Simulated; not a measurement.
**A two-dimensional sheet of WSe₂ of the 1T type: thickness against lattice constant**

A grid of calculations on a two-dimensional sheet of WSe₂ of the 1T type (3 atoms in the cell), to see where the energy is lowest and how it rises around there.

Computed with an electronic-structure code (DFT PBE+D3(BJ), scalar-relativistic, plane waves, PAW, unless a step's input says otherwise).

17 further runs of the same task are left out: 17 set aside as unsound or not needed. Runs told in other sessions of the task aren't counted.

**1. Starting point**

Symmetry: P-3m1, No. 164, trigonal system. The conventional cell has a = 3.244 Å, b = 3.244 Å, c = 32.000 Å, α = 90.00°, β = 90.00°, γ = 120.00°. W (site symmetry -3m) has 6 Se at 2.56 Å in its first shell of neighbours. Around Se (site symmetry 3m) lie 3 W at 2.56 Å.

As a file:

```cif
data_structure
_symmetry_space_group_name_H-M 'P-3m1'
_symmetry_Int_Tables_number 164
_cell_length_a 3.2440
_cell_length_b 3.2440
_cell_length_c 32.0000
_cell_angle_alpha 90.000
_cell_angle_beta 90.000
_cell_angle_gamma 120.000
_cell_volume 291.64
loop_
_atom_site_label
_atom_site_type_symbol
_atom_site_symmetry_multiplicity
_atom_site_Wyckoff_symbol
_atom_site_fract_x
_atom_site_fract_y
_atom_site_fract_z
_atom_site_occupancy
W1 W 1 b 0.00000 0.00000 0.50000 1
Se1 Se 2 d 0.33333 0.66667 0.55434 1
```


**2. The grid**

Atoms count from 1 in the order of the input.

The lattice constant and the thickness of a sheet are varied, nothing relaxed.

The axes are (1) lattice constant a of the sheet (both vectors scaled alike): 7 values from 3.114 to 3.374 Å; (2) thickness: height of Se2 above Se3, all heights scaled alike: 7 values from 3.297 to 3.659 Å.

Nothing else is relaxed. Points are written as (first, second).

Of the runs on the grid, 8 are shown in the steps below; the others differ only in the two coordinates.

**3. The run at (3.114 Å, 3.297 Å)**

The sheet is isolated along c: the input cuts the Coulomb interaction between periodic copies.

input.yaml

```yaml
crystal:
  lattice:
    - [3.114, 0.0, 0.0]
    - [-1.557, 2.6968031074, 0.0]
    - [0.0, 0.0, 32.0]
  atoms:
    - { symbol: W, position: [0.0, 0.0, 0.5] }
    - { symbol: Se, position: [0.3333333333, 0.6666666667, 0.551515625] }
    - { symbol: Se, position: [0.6666666667, 0.3333333333, 0.448484375] }
  periodic: [true, true, false]
basis:
  ecutwfc: 420
kpoints:
  mp_grid: { grid: [15, 15, 1] }
hamiltonian:
  xc: pbe
  pseudopotentials: { kind: paw, paw: { folder: soft_1 } }
  dispersion: d3bj
scf:
  occupations: { method: gaussian, width: 0.1 }
output:
  forces: true
  stress: true
  eigenvalues: true
```

The run is started by

```sh
$ dft run input.yaml --threads 1 --pin off --max-ram 3072MiB --backend cpu --events-out ev --progress --plain --runs-dir out
```

Log (excerpt; [...] marks lines left out):

```text
Warning: RAYON_NUM_THREADS=1 ignored (pool sized by the plan → 1); use --threads N
[...]
Pseudopotentials: kind: paw
Pseudopotential: W, paw, valence charge 14, recommended cutoff 420 eV (normal), <dir>
Pseudopotential: Se, paw, valence charge 16, recommended cutoff 420 eV (normal), <dir>
Functional definition: PBE
[...]
Crystal: 3 atoms, lattice volume = 268.731 Å³
Basis set: ecut = 420 eV, 5231 PW (Γ), exchange–correlation on 48×48×432 points (8 copies of the dense FFT grid, shifted against one another)
Bands: 28, of which v1, the nominal top of the filled ones, is band 23 counted from 1 (22 counted from 0)
Symmetry: 12 space group operations
Space group: P-3m1 (ITA 164), of the structure as read, at distance tolerance 6.5e-5 Å
k-points: 27 of 225
[...]
SCF iter   1: F=—  HF=-21325.876322 eV  |F-HF|=—  |Δ(HF+E_count)|=         —  Δρ=1.53e-2  dr2=1.69e0  ethr=3.10e-3  ⟨swp⟩=15.9  Hψ=5707  notcnv=0
[...]
SCF iter   8: F=-21325.488968 eV  HF=-21325.488968 eV  |F-HF|=1.05e-8  |Δ(HF+E_count)|=   1.68e-7  Δρ=1.49e-6  dr2=7.77e-9  ethr=2.17e-10  ⟨swp⟩=19.0  Hψ=5072  notcnv=0
[...]
SCF converged after 8 iterations
Free energy (F): -21325.488968 eV
[...]
E sigma→0 (E₀):  -21325.487106 eV
Entropy (-TS):   -0.003725 eV (-1.242 meV/atom)
Fermi energy:    -4.241863 eV
[...]
--- Forces (eV/Å), atoms counted from 1 ---
  atom   1  W      0.00000000    -0.00000000     0.00000000
  atom   2  Se     0.00000000    -0.00000000     2.87059674
  atom   3  Se     0.00000000     0.00000000    -2.87059674
[...]
--- 2D stress c σ (N/m, compression-positive) ---
       14.109590      -0.000000       0.000000
       -0.000000      14.109590       0.000000
        0.000000       0.000000       0.000000
  P = ½ c Tr σ = 14.1096 N/m
--- Band table (eV; the first three rows and the last of 27) ---
[...]
  ° read free of the cell's end (the report's vacuum.weakly_bound_levels)
```

Wall time 14 s (1 thread of Arm Neoverse V1, shared host); peak memory 0.54 GiB.

This gives work function 4.24 eV.

**4. Grid point (3.114 Å, 3.418 Å)**

input.yaml: that of step 3 with these lines changed.

```diff
@@ -7,4 +7,4 @@
     - { symbol: W, position: [0.0, 0.0, 0.5] }
-    - { symbol: Se, position: [0.3333333333, 0.6666666667, 0.551515625] }
-    - { symbol: Se, position: [0.6666666667, 0.3333333333, 0.448484375] }
+    - { symbol: Se, position: [0.3333333333, 0.6666666667, 0.55340625] }
+    - { symbol: Se, position: [0.6666666667, 0.3333333333, 0.44659375] }
   periodic: [true, true, false]
```

The run is started by

```sh
$ dft run input.yaml --threads 1 --pin off --max-ram 3072MiB --backend cpu --events-out ev --progress --plain --runs-dir out
```

Log (excerpt; [...] marks lines left out):

```text
[...]
SCF converged after 8 iterations
Free energy (F): -21325.757227 eV
[...]
E sigma→0 (E₀):  -21325.755420 eV
Entropy (-TS):   -0.003615 eV (-1.205 meV/atom)
Fermi energy:    -4.328977 eV
[...]
--- Forces (eV/Å), atoms counted from 1 ---
  atom   1  W     -0.00000000     0.00000000     0.00000000
  atom   2  Se     0.00000000    -0.00000000     1.58895674
  atom   3  Se    -0.00000000     0.00000000    -1.58895674
[...]
--- 2D stress c σ (N/m, compression-positive) ---
       10.360705      -0.000000       0.000000
       -0.000000      10.360705       0.000000
        0.000000       0.000000       0.000000
  P = ½ c Tr σ = 10.3607 N/m
--- Band table (eV; the first three rows and the last of 27) ---
[...]
  ° read free of the cell's end (the report's vacuum.weakly_bound_levels)
```

Run time: 14 s. Hardware: 1 thread of Arm Neoverse V1, shared host; peak memory 0.54 GiB.

This gives work function 4.33 eV.

**5. Point (3.201 Å, 3.539 Å)**

input.yaml

```yaml
crystal:
  lattice:
    - [3.201, 0.0, 0.0]
    - [-1.6005, 2.7721473175, 0.0]
    - [0.0, 0.0, 32.0]
  atoms:
    - { symbol: W, position: [0.0, 0.0, 0.5] }
    - { symbol: Se, position: [0.3333333333, 0.6666666667, 0.555296875] }
    - { symbol: Se, position: [0.6666666667, 0.3333333333, 0.444703125] }
  periodic: [true, true, false]
basis:
  ecutwfc: 420
kpoints:
  mp_grid: { grid: [15, 15, 1] }
hamiltonian:
  xc: pbe
  pseudopotentials: { kind: paw, paw: { folder: soft_1 } }
  dispersion: d3bj
scf:
  occupations: { method: gaussian, width: 0.1 }
output:
  forces: true
  stress: true
  eigenvalues: true
```

The run is started by

```sh
$ dft run input.yaml --threads 1 --pin off --max-ram 3072MiB --backend cpu --events-out ev --progress --plain --runs-dir out
```

Log (excerpt; [...] marks lines left out):

```text
[...]
SCF converged after 8 iterations
Free energy (F): -21326.001756 eV
[...]
E sigma→0 (E₀):  -21325.999617 eV
Entropy (-TS):   -0.004277 eV (-1.426 meV/atom)
Fermi energy:    -4.385033 eV
[...]
--- Forces (eV/Å), atoms counted from 1 ---
  atom   1  W      0.00000000    -0.00000000     0.00000000
  atom   2  Se    -0.00000000    -0.00000000    -0.16348414
  atom   3  Se     0.00000000     0.00000000     0.16348414
[...]
--- 2D stress c σ (N/m, compression-positive) ---
        1.226898       0.000000       0.000000
        0.000000       1.226898       0.000000
        0.000000       0.000000       0.000000
  P = ½ c Tr σ = 1.2269 N/m
--- Band table (eV; the first three rows and the last of 27) ---
[...]
  ° read free of the cell's end (the report's vacuum.weakly_bound_levels)
```

Wall time 14 s (1 thread of Arm Neoverse V1, shared host); peak memory 0.54 GiB.

This gives work function 4.39 eV.

**6. Point (3.287 Å, 3.418 Å)**

input.yaml

```yaml
crystal:
  lattice:
    - [3.287, 0.0, 0.0]
    - [-1.6435, 2.8466255022, 0.0]
    - [0.0, 0.0, 32.0]
  atoms:
    - { symbol: W, position: [0.0, 0.0, 0.5] }
    - { symbol: Se, position: [0.3333333333, 0.6666666667, 0.55340625] }
    - { symbol: Se, position: [0.6666666667, 0.3333333333, 0.44659375] }
  periodic: [true, true, false]
basis:
  ecutwfc: 420
kpoints:
  mp_grid: { grid: [15, 15, 1] }
hamiltonian:
  xc: pbe
  pseudopotentials: { kind: paw, paw: { folder: soft_1 } }
  dispersion: d3bj
scf:
  occupations: { method: gaussian, width: 0.1 }
output:
  forces: true
  stress: true
  eigenvalues: true
```

The run is started by

```sh
$ dft run input.yaml --threads 1 --pin off --max-ram 3072MiB --backend cpu --events-out ev --progress --plain --runs-dir out
```

Log (excerpt; [...] marks lines left out):

```text
[...]
SCF converged after 8 iterations
Free energy (F): -21326.003223 eV
[...]
E sigma→0 (E₀):  -21325.999795 eV
Entropy (-TS):   -0.006855 eV (-2.285 meV/atom)
Fermi energy:    -4.298148 eV
[...]
--- Forces (eV/Å), atoms counted from 1 ---
  atom   1  W      0.00000000     0.00000000     0.00000000
  atom   2  Se     0.00000000    -0.00000000     0.13489931
  atom   3  Se    -0.00000000     0.00000000    -0.13489931
[...]
--- 2D stress c σ (N/m, compression-positive) ---
       -0.983397       0.000000       0.000000
        0.000000      -0.983397       0.000000
        0.000000       0.000000       0.000000
  P = ½ c Tr σ = -0.9834 N/m
--- Band table (eV; the first three rows and the last of 27) ---
[...]
  ° read free of the cell's end (the report's vacuum.weakly_bound_levels)
```

Wall time 15 s (1 thread of Arm Neoverse V1, shared host); peak memory 0.55 GiB.

Read from this run: work function 4.30 eV.

**7. Grid point (3.374 Å, 3.297 Å)**

input.yaml

```yaml
crystal:
  lattice:
    - [3.374, 0.0, 0.0]
    - [-1.687, 2.9219697124, 0.0]
    - [0.0, 0.0, 32.0]
  atoms:
    - { symbol: W, position: [0.0, 0.0, 0.5] }
    - { symbol: Se, position: [0.3333333333, 0.6666666667, 0.551515625] }
    - { symbol: Se, position: [0.6666666667, 0.3333333333, 0.448484375] }
  periodic: [true, true, false]
basis:
  ecutwfc: 420
kpoints:
  mp_grid: { grid: [15, 15, 1] }
hamiltonian:
  xc: pbe
  pseudopotentials: { kind: paw, paw: { folder: soft_1 } }
  dispersion: d3bj
scf:
  occupations: { method: gaussian, width: 0.1 }
output:
  forces: true
  stress: true
  eigenvalues: true
```

The run is started by

```sh
$ dft run input.yaml --threads 1 --pin off --max-ram 3072MiB --backend cpu --events-out ev --progress --plain --runs-dir out
```

Log (excerpt; [...] marks lines left out):

```text
Warning: RAYON_NUM_THREADS=1 ignored (pool sized by the plan → 1); use --threads N
[...]
[... 4 set-up lines as earlier in the session ...]
[...]
Crystal: 3 atoms, lattice volume = 315.479 Å³
Basis set: ecut = 420 eV, 6215 PW (Γ), exchange–correlation on 48×48×432 points (8 copies of the dense FFT grid, shifted against one another)
Bands: 28, of which v1, the nominal top of the filled ones, is band 23 counted from 1 (22 counted from 0)
[... 1 set-up line as earlier in the session ...]
Space group: P-3m1 (ITA 164), of the structure as read, at distance tolerance 6.8e-5 Å
k-points: 27 of 225
[...]
SCF iter   1: F=—  HF=-21326.193300 eV  |F-HF|=—  |Δ(HF+E_count)|=         —  Δρ=1.52e-2  dr2=8.81e-1  ethr=1.94e-3  ⟨swp⟩=1.7  Hψ=6169  notcnv=0
[...]
SCF iter   7: F=-21325.930090 eV  HF=-21325.930090 eV  |F-HF|=2.47e-7  |Δ(HF+E_count)|=   1.54e-6  Δρ=6.75e-6  dr2=8.41e-8  ethr=2.17e-10  ⟨swp⟩=17.9  Hψ=5417  notcnv=0
[...]
SCF converged after 7 iterations
Free energy (F): -21325.930090 eV
[...]
E sigma→0 (E₀):  -21325.925480 eV
Entropy (-TS):   -0.009222 eV (-3.074 meV/atom)
Fermi energy:    -4.308747 eV
[...]
--- Forces (eV/Å), atoms counted from 1 ---
  atom   1  W      0.00000000     0.00000000     0.00000000
  atom   2  Se     0.00000000    -0.00000000     0.27510592
  atom   3  Se    -0.00000000     0.00000000    -0.27510592
[...]
--- 2D stress c σ (N/m, compression-positive) ---
       -1.970022       0.000000       0.000000
       -0.000000      -1.970022      -0.000000
        0.000000       0.000000       0.000000
  P = ½ c Tr σ = -1.9700 N/m
--- Band table (eV; the first three rows and the last of 27) ---
[...]
  ° read free of the cell's end (the report's vacuum.weakly_bound_levels)
```

Wall time 16 s (1 thread of Arm Neoverse V1, shared host); peak memory 0.56 GiB.

From the log: work function 4.31 eV.

(Part 1 of 2 ends here.)
